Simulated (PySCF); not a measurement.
# CuN₂H₆ (+2): ligand-field states, part 2 of 2

PySCF 2.14.0. Atoms count from 0. The steps go on from the part before.

## 5. Ligand-field states: state-averaged CASSCF (bond angle at 150°)

The job: settings as JSON, then the geometry in Å.

```
{"job": {"kind": "lf", "basis": {"metal": "x2c-TZVPall", "ligand": "x2c-SVPall"}, "nevpt": true, "reuse": true}, "charge": 2, "metal": "Cu", "open_shell": "d9"}
Cu     0.000000     0.000000     0.000000
N      0.496933     0.000000     1.854578
H     -0.312288     0.000000     2.475514
H      1.053083    -0.816105     2.109664
H      1.053083     0.816105     2.109664
N      0.496933     0.000000    -1.854578
H     -0.312288     0.000000    -2.475514
H      1.053083     0.816105    -2.109664
H      1.053083    -0.816105    -2.109664
```

With the program's defaults for keys left out, this is: state-averaged CASSCF of the metal d shell, SC-NEVPT2 on the averaged canonical orbitals, state-interaction spin-orbit coupling.

Log:

```text
basis functions 106, electrons 47, active (9e, 5o)
start from the orbitals of the previous structure
stage 1: DIIS on the effective Fock matrix, level shift 0.30
cycle   1  E = -1764.0527444693  dE = -1.764e+03  max|g| = 1.338e+00
cycle   2  E = -1764.8749389089  dE = -8.222e-01  max|g| = 3.033e-01
cycle   3  E = -1764.9330763940  dE = -5.814e-02  max|g| = 1.192e-01
cycle   4  E = -1764.9082442114  dE =  2.483e-02  max|g| = 9.559e-02
cycle   5  E = -1764.8978309501  dE =  1.041e-02  max|g| = 7.805e-02
cycle   6  E = -1764.9203946485  dE = -2.256e-02  max|g| = 7.076e-02
cycle   7  E = -1764.9363664240  dE = -1.597e-02  max|g| = 5.333e-02
cycle   8  E = -1764.9385731354  dE = -2.207e-03  max|g| = 3.749e-02
cycle   9  E = -1764.9238867916  dE =  1.469e-02  max|g| = 5.863e-02
cycle  10  E = -1764.9229564047  dE =  9.304e-04  max|g| = 5.060e-02
cycle  11  E = -1764.9164550823  dE =  6.501e-03  max|g| = 6.549e-02
cycle  12  E = -1764.9031300353  dE =  1.333e-02  max|g| = 7.886e-02
cycle  13  E = -1764.8898489583  dE =  1.328e-02  max|g| = 8.787e-02
cycle  14  E = -1764.8741720323  dE =  1.568e-02  max|g| = 9.592e-02
cycle  15  E = -1764.8509345581  dE =  2.324e-02  max|g| = 1.083e-01
stage 2: quasi-Newton rotations from the point of smallest gradient
cycle  17  E = -1764.9476984562  dE = -9.125e-03  max|g| = 8.020e-03
cycle  18  E = -1764.9482250195  dE = -5.266e-04  max|g| = 4.688e-03
cycle  19  E = -1764.9482537769  dE = -2.876e-05  max|g| = 5.475e-03
cycle  20  E = -1764.9482610237  dE = -7.247e-06  max|g| = 1.377e-03
cycle  21  E = -1764.9482617216  dE = -6.979e-07  max|g| = 7.633e-05
cycle  22  E = -1764.9482617342  dE = -1.267e-08  max|g| = 2.622e-05
cycle  23  E = -1764.9482617359  dE = -1.643e-09  max|g| = 9.551e-06
converged average energy = -1764.9482617359

 mult deg   label        CASSCF/cm-1   NEVPT2/cm-1
   2   1   2A1                 0.0           0.0
   2   1   2B1              2561.4        3526.0
   2   1   2A2              4115.8        6001.6
   2   1   2B2              5891.4        7996.7
   2   1   2A1              5934.4        8056.9

spin-orbit levels / cm-1
      0.00  x2  2A1 0.96
   3644.01  x2  2B1 0.92 2A2 0.05
   6287.21  x2  2A2 0.91 2B1 0.05
   7404.36  x2  2B2 0.51 2A1 0.49
   9174.96  x2  2A1 0.50 2B2 0.46 2A2 0.03
```

Run time: 1.5 s. Hardware: 1 thread of Intel Xeon 6975P-C, shared host; peak memory 0.25 GiB.

From this job:

```csv
quantity,value
spin-orbit constant ζ,801 cm⁻¹
```

Powder susceptibility:

| T (K) | χT (cm³ K/mol) | μ(eff) |
| --- | --- | --- |
| 2 | 0.598 | 2.19 |
| 20 | 0.602 | 2.19 |
| 100 | 0.618 | 2.22 |
| 300 | 0.657 | 2.29 |

## 6. Ligand-field states: state-averaged CASSCF (bond angle at 135°)

The job: settings as JSON, then the geometry in Å.

```
{"job": {"kind": "lf", "basis": {"metal": "x2c-TZVPall", "ligand": "x2c-SVPall"}, "nevpt": true, "reuse": true}, "charge": 2, "metal": "Cu", "open_shell": "d9"}
Cu     0.000000     0.000000     0.000000
N      0.734752     0.000000     1.773849
H      0.013503     0.000000     2.495098
H      1.319440    -0.816105     1.954161
H      1.319440     0.816105     1.954161
N      0.734752     0.000000    -1.773849
H      0.013503     0.000000    -2.495098
H      1.319440     0.816105    -1.954161
H      1.319440    -0.816105    -1.954161
```

With the program's defaults for keys left out, this is: state-averaged CASSCF of the metal d shell, SC-NEVPT2 on the averaged canonical orbitals, state-interaction spin-orbit coupling.

Log:

```text
basis functions 106, electrons 47, active (9e, 5o)
start from the orbitals of the previous structure
stage 1: DIIS on the effective Fock matrix, level shift 0.30
cycle   1  E = -1763.2830981680  dE = -1.763e+03  max|g| = 1.872e+00
cycle   2  E = -1764.7981482003  dE = -1.515e+00  max|g| = 4.209e-01
cycle   3  E = -1764.9175788415  dE = -1.194e-01  max|g| = 1.399e-01
cycle   4  E = -1764.8501055793  dE =  6.747e-02  max|g| = 1.611e-01
cycle   5  E = -1764.8365962701  dE =  1.351e-02  max|g| = 1.143e-01
cycle   6  E = -1764.8558095768  dE = -1.921e-02  max|g| = 4.688e-02
cycle   7  E = -1764.8719195782  dE = -1.611e-02  max|g| = 3.322e-02
cycle   8  E = -1764.8883118239  dE = -1.639e-02  max|g| = 5.921e-02
cycle   9  E = -1764.8947354874  dE = -6.424e-03  max|g| = 7.395e-02
cycle  10  E = -1764.8913533553  dE =  3.382e-03  max|g| = 6.779e-02
cycle  11  E = -1764.8861045515  dE =  5.249e-03  max|g| = 5.995e-02
cycle  12  E = -1764.8689625386  dE =  1.714e-02  max|g| = 4.613e-02
cycle  13  E = -1764.8625536661  dE =  6.409e-03  max|g| = 4.552e-02
cycle  14  E = -1764.8579404420  dE =  4.613e-03  max|g| = 5.574e-02
cycle  15  E = -1764.8568202204  dE =  1.120e-03  max|g| = 5.396e-02
stage 2: quasi-Newton rotations from the point of smallest gradient
cycle  17  E = -1764.8836697176  dE = -1.175e-02  max|g| = 6.642e-02
cycle  18  E = -1764.9032336596  dE = -1.956e-02  max|g| = 7.358e-02
cycle  19  E = -1764.9263606237  dE = -2.313e-02  max|g| = 6.279e-02
cycle  21  E = -1764.9391962397  dE = -1.284e-02  max|g| = 3.016e-02
cycle  22  E = -1764.9402175857  dE = -1.021e-03  max|g| = 7.591e-02
cycle  24  E = -1764.9405752064  dE = -3.576e-04  max|g| = 8.912e-02
cycle  25  E = -1764.9425007783  dE = -1.926e-03  max|g| = 6.210e-03
cycle  26  E = -1764.9425182242  dE = -1.745e-05  max|g| = 1.182e-03
cycle  27  E = -1764.9425199545  dE = -1.730e-06  max|g| = 3.095e-04
cycle  28  E = -1764.9425200588  dE = -1.043e-07  max|g| = 7.602e-05
cycle  29  E = -1764.9425200655  dE = -6.754e-09  max|g| = 1.382e-05
cycle  30  E = -1764.9425200660  dE = -4.568e-10  max|g| = 3.809e-06
converged average energy = -1764.9425200660

 mult deg   label        CASSCF/cm-1   NEVPT2/cm-1
   2   1   2B1                 0.0           0.0
   2   1   2A1              -277.3          25.2
   2   1   2A2              3143.0        4953.0
   2   1   2B2              4661.1        6635.5
   2   1   2A1              4681.3        6662.8

spin-orbit levels / cm-1
      0.00  x2  2B1 0.50 2A1 0.49
   1189.70  x2  2A1 0.48 2B1 0.48 2A2 0.03
   5688.64  x2  2A2 0.93
   6527.04  x2  2A1 0.50 2B2 0.50
   8290.46  x2  2A1 0.48 2B2 0.47 2A2 0.04
```

Run time: 1.6 s. Hardware: 1 thread of Intel Xeon 6975P-C, shared host; peak memory 0.26 GiB.

Warnings kept with the result: spin Hamiltonian not valid, low-lying orbital states.

In short:

```csv
quantity,value
spin-orbit constant ζ,802 cm⁻¹
```

Powder susceptibility:

```
T (K)  χT (cm³ K/mol)  μ(eff)
    2           0.850    2.61
   20           0.859    2.62
  100           0.897    2.68
  300           0.988    2.81
```

## 7. Ligand-field states: state-averaged CASSCF (bond angle at 120°)

The job: settings as JSON, then the geometry in Å.

```
{"job": {"kind": "lf", "basis": {"metal": "x2c-TZVPall", "ligand": "x2c-SVPall"}, "nevpt": true, "reuse": true}, "charge": 2, "metal": "Cu", "open_shell": "d9"}
Cu     0.000000     0.000000     0.000000
N      0.960000     0.000000     1.662769
H      0.339063     0.000000     2.471989
H      1.563221    -0.816105     1.765221
H      1.563221     0.816105     1.765221
N      0.960000     0.000000    -1.662769
H      0.339063     0.000000    -2.471989
H      1.563221     0.816105    -1.765221
H      1.563221    -0.816105    -1.765221
```

With the program's defaults for keys left out, this is: state-averaged CASSCF of the metal d shell, SC-NEVPT2 on the averaged canonical orbitals, state-interaction spin-orbit coupling.

Log:

```text
basis functions 106, electrons 47, active (9e, 5o)
start from the orbitals of the previous structure
stage 1: DIIS on the effective Fock matrix, level shift 0.30
cycle   1  E = -1763.3603610226  dE = -1.763e+03  max|g| = 1.980e+00
cycle   2  E = -1764.7964350359  dE = -1.436e+00  max|g| = 4.217e-01
cycle   3  E = -1764.9068182770  dE = -1.104e-01  max|g| = 1.607e-01
cycle   4  E = -1764.8847277113  dE =  2.209e-02  max|g| = 1.107e-01
cycle   5  E = -1764.8827912667  dE =  1.936e-03  max|g| = 8.300e-02
cycle   6  E = -1764.9170377690  dE = -3.425e-02  max|g| = 5.710e-02
cycle   7  E = -1764.9312117762  dE = -1.417e-02  max|g| = 3.564e-02
cycle   8  E = -1764.9249187068  dE =  6.293e-03  max|g| = 4.844e-02
cycle   9  E = -1764.9184761900  dE =  6.443e-03  max|g| = 4.853e-02
cycle  10  E = -1764.9140312088  dE =  4.445e-03  max|g| = 5.639e-02
cycle  11  E = -1764.8923021159  dE =  2.173e-02  max|g| = 6.659e-02
cycle  12  E = -1764.8701530629  dE =  2.215e-02  max|g| = 6.823e-02
cycle  13  E = -1764.8462979484  dE =  2.386e-02  max|g| = 9.189e-02
cycle  14  E = -1764.8243474192  dE =  2.195e-02  max|g| = 1.267e-01
cycle  15  E = -1764.8124122747  dE =  1.194e-02  max|g| = 1.293e-01
stage 2: quasi-Newton rotations from the point of smallest gradient
cycle  17  E = -1764.9337473104  dE = -2.536e-03  max|g| = 4.199e-02
cycle  18  E = -1764.9344609193  dE = -7.136e-04  max|g| = 1.088e-02
cycle  19  E = -1764.9345273583  dE = -6.644e-05  max|g| = 1.646e-03
cycle  20  E = -1764.9345291635  dE = -1.805e-06  max|g| = 5.537e-04
cycle  21  E = -1764.9345294573  dE = -2.938e-07  max|g| = 9.011e-05
cycle  22  E = -1764.9345294712  dE = -1.391e-08  max|g| = 3.843e-05
cycle  23  E = -1764.9345294728  dE = -1.635e-09  max|g| = 8.472e-06
converged average energy = -1764.9345294728

 mult deg   label        CASSCF/cm-1   NEVPT2/cm-1
   2   1   2B1                 0.0           0.0
   2   1   2A1              2252.5        3915.3
   2   1   2A2              4879.6        7610.0
   2   1   2A1              5990.4        8779.5
   2   1   2B2              6068.7        8901.4

spin-orbit levels / cm-1
      0.00  x2  2B1 0.97
   4019.67  x2  2A1 0.94 2A2 0.04
   7813.86  x2  2A2 0.90 2B2 0.04 2A1 0.04
   8192.15  x2  2A1 0.55 2B2 0.45
   9969.98  x2  2B2 0.51 2A1 0.43 2A2 0.06
```

Run time: 1.5 s. Hardware: 1 thread of Intel Xeon 6975P-C, shared host; peak memory 0.26 GiB.

In short:

```csv
quantity,value
spin-orbit constant ζ,802 cm⁻¹
```

Powder susceptibility:

```csv
T (K),χT (cm³ K/mol),μ(eff)
2,0.571,2.14
20,0.573,2.14
100,0.586,2.17
300,0.618,2.22
```

## 8. The runs side by side

From the NEVPT2 states (cm⁻¹; the spread is that of the fitted one-electron ligand-field levels):

```
step            setting  ground state   next state  orbital spread    ζ  μ(eff), 300 K
   2           as given          2A1g  2Eg at 6959            9270  802           2.13
   3  bond angle at 170           2A1  2B1 at 6542            9137  802           2.14
   4  bond angle at 160           2A1  2B1 at 5357            8728  801           2.19
   5  bond angle at 150           2A1  2B1 at 3526            8057  801           2.29
   6  bond angle at 135           2B1    2A1 at 25            6663  802           2.81
   7  bond angle at 120           2B1  2A1 at 3915            8901  802           2.22
```

## 9. Results

This closing draws on all 2 parts.

| quantity | value |
| --- | --- |
| spin-orbit constant ζ (step 2, state-averaged CASSCF) | 802 cm⁻¹ |
| ground multiplicity, μ(eff) at 300 K (step 2, 2 donors at 1.92 Å) | 2, 2.13 μB |
| ground multiplicity, μ(eff) at 300 K (step 3, 2 donors at 1.92 Å) | 2, 2.14 μB |
| ground multiplicity, μ(eff) at 300 K (step 4, 2 donors at 1.92 Å) | 2, 2.19 μB |
| ground multiplicity, μ(eff) at 300 K (step 5, 2 donors at 1.92 Å) | 2, 2.29 μB |
| ground multiplicity, μ(eff) at 300 K (step 6, 2 donors at 1.92 Å) | 2, 2.81 μB |
| ground multiplicity, μ(eff) at 300 K (step 7, 2 donors at 1.92 Å) | 2, 2.22 μB |

**Reading.** In step 2, χT goes from 0.53 at 2 K to 0.57 cm³ K/mol at 300 K: nearly flat, so one level governs the whole range. The spread of the ligand-field levels runs from 6663 cm⁻¹ (bond angle at 135) to 9270 cm⁻¹ (as given); μ(eff) at 300 K: 2.13 to 2.81 μB.
